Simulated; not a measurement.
**Ti3ZnN: one candidate of a structure search**

The task: take a trial cell of Ti3ZnN to zero force and stress.

Computed with an electronic-structure code (DFT PBE, scalar-relativistic, plane waves, PAW, unless a step's input says otherwise).

2 further runs of the same task are left out: 1 that didn't finish, 1 set aside as unsound or not needed.

## Step 1: The starting structure

Symmetry: P-6m2, No. 187, hexagonal system. The conventional cell has a = 3.779 Å, b = 3.779 Å, c = 5.254 Å, α = 90.00°, β = 90.00°, γ = 120.00°. Around Ti (site symmetry -6m2) lie 6 Ti at 2.18 Å. Zn (site symmetry -6m2) has 3 N at 2.18 Å as nearest neighbours. N (site symmetry -6m2) has 3 Zn at 2.18 Å as nearest neighbours.

Coordinates:

```
CELL_PARAMETERS angstrom
3.77913 0.00000 0.00000
-1.88957 3.27283 0.00000
0.00000 0.00000 5.25377
ATOMIC_POSITIONS crystal
Ti 0.33333 0.66667 0.00000
Ti 0.00000 0.00000 0.00000
Ti 0.66667 0.33333 0.00000
Zn 0.00000 0.00000 0.50000
N 0.33333 0.66667 0.50000
```

The cell is invented: random cell by space group and Wyckoff sites (P-6m2, No. 187). Its size is a rough estimate.

## Step 2: A first look at the guess

input.yaml

```yaml
crystal:
  lattice:
    - [3.77913294, 0.0, 0.0]
    - [-1.88956647, 3.27282513, 0.0]
    - [0.0, 0.0, 5.25377386]
  atoms:
    - { symbol: Ti, position: [0.33333333, 0.66666667, 0.0], spin: 1.0 }
    - { symbol: Ti, position: [0.0, 0.0, 0.0], spin: -1.0 }
    - { symbol: Ti, position: [0.66666667, 0.33333333, 0.0], spin: -1.0 }
    - { symbol: Zn, position: [0.0, 0.0, 0.5] }
    - { symbol: "N", position: [0.33333333, 0.66666667, 0.5] }
basis:
  ecutwfc: 420
kpoints:
  mp_grid: { grid: [6, 6, 4] }
hamiltonian:
  xc: pbe
scf:
  occupations: { method: gaussian, width: 0.1 }
  lower_state_search: "off"
output:
  forces: true
  stress: true
  eigenvalues: true
  populations: true
magnetization:
  spin_polarized: true
```

Started as:

```console
$ dft run input.yaml --threads 1 --pin off --max-ram 2560MiB --backend cpu --events-out ev --progress --plain --runs-dir out
```

The program printed, shortened:

```text
[...]
SCF converged after 24 iterations
Magnetization: -0.0000 μB (26.5000 up, 26.5000 down)
Absolute magnetization: 0.0000 μB (∫|ρ↑−ρ↓|, with the PAW one-centre terms)
Spin contamination: 0.0000 ħ² per cell (⟨S²⟩ above its minimum at these occupations)
Per-site moments (μB) at R_I (Å): [(1.7820748473321385e-6, 0.9000269107938035), (-5.12666863412365e-6, 0.9000269107938035), (-3.059990722439333e-6, 0.9000269107938035), (-9.318678864558621e-8, 0.9000269107938036), (-2.055303160742814e-6, 0.9000269107938036)]
Free energy (F): -11192.126939 eV
[...]
E sigma→0 (E₀):  -11192.114546 eV
Entropy (-TS):   -0.024785 eV (-4.957 meV/atom)
Fermi energy:    13.905125 eV
[...]
  atom   2  Ti     0.00000000     0.00000000     0.00000000
  atom   3  Ti    -0.00000000    -0.00000000     0.00000000
  atom   4  Zn     0.00000000    -0.00000000     0.00000000
  atom   5  N      0.00000000     0.00000000     0.00000000
[...]
--- Stress (GPa, compression-positive) ---
       58.946480       0.000000       0.000000
        0.000000      58.946480       0.000000
        0.000000       0.000000      -4.792770
  P = ⅓ Tr σ = 37.7001 GPa (377.001 kbar)
--- Band table (eV; the first three rows and the last of 42) ---
[...]
--- Löwdin populations: 5 sites ---
  site symbol       q [e]    m [muB]
     0     Ti     11.8242     0.0000
     1     Ti     12.0961    -0.0000
     2     Ti     11.8297    -0.0000
     3     Zn     10.7382     0.0000
     4      N      6.1282    -0.0000
  spilling = 0.007238 (of n_electrons = 53.000000)
```

Run time: 25 s. Hardware: 1 thread of Intel Xeon Platinum 8259CL at 2.50GHz (Skylake/Cascade Lake), shared host; peak memory 0.43 GiB.

Site by site:

```
atom  Löwdin electrons
 Ti1             11.82
 Ti2             12.10
 Ti3             11.83
 Zn4             10.74
  N5              6.13
```

The Löwdin counts miss 0.38 of the 53 electrons, which the atomic orbitals do not span, so they are no charges.

From the probe: pressure 37.7 GPa, largest force 0.00 eV/Å, gap on this mesh none (metal). A guess like this is first relaxed loosely on the coarse mesh.

(Continued in part 2 of 3.)
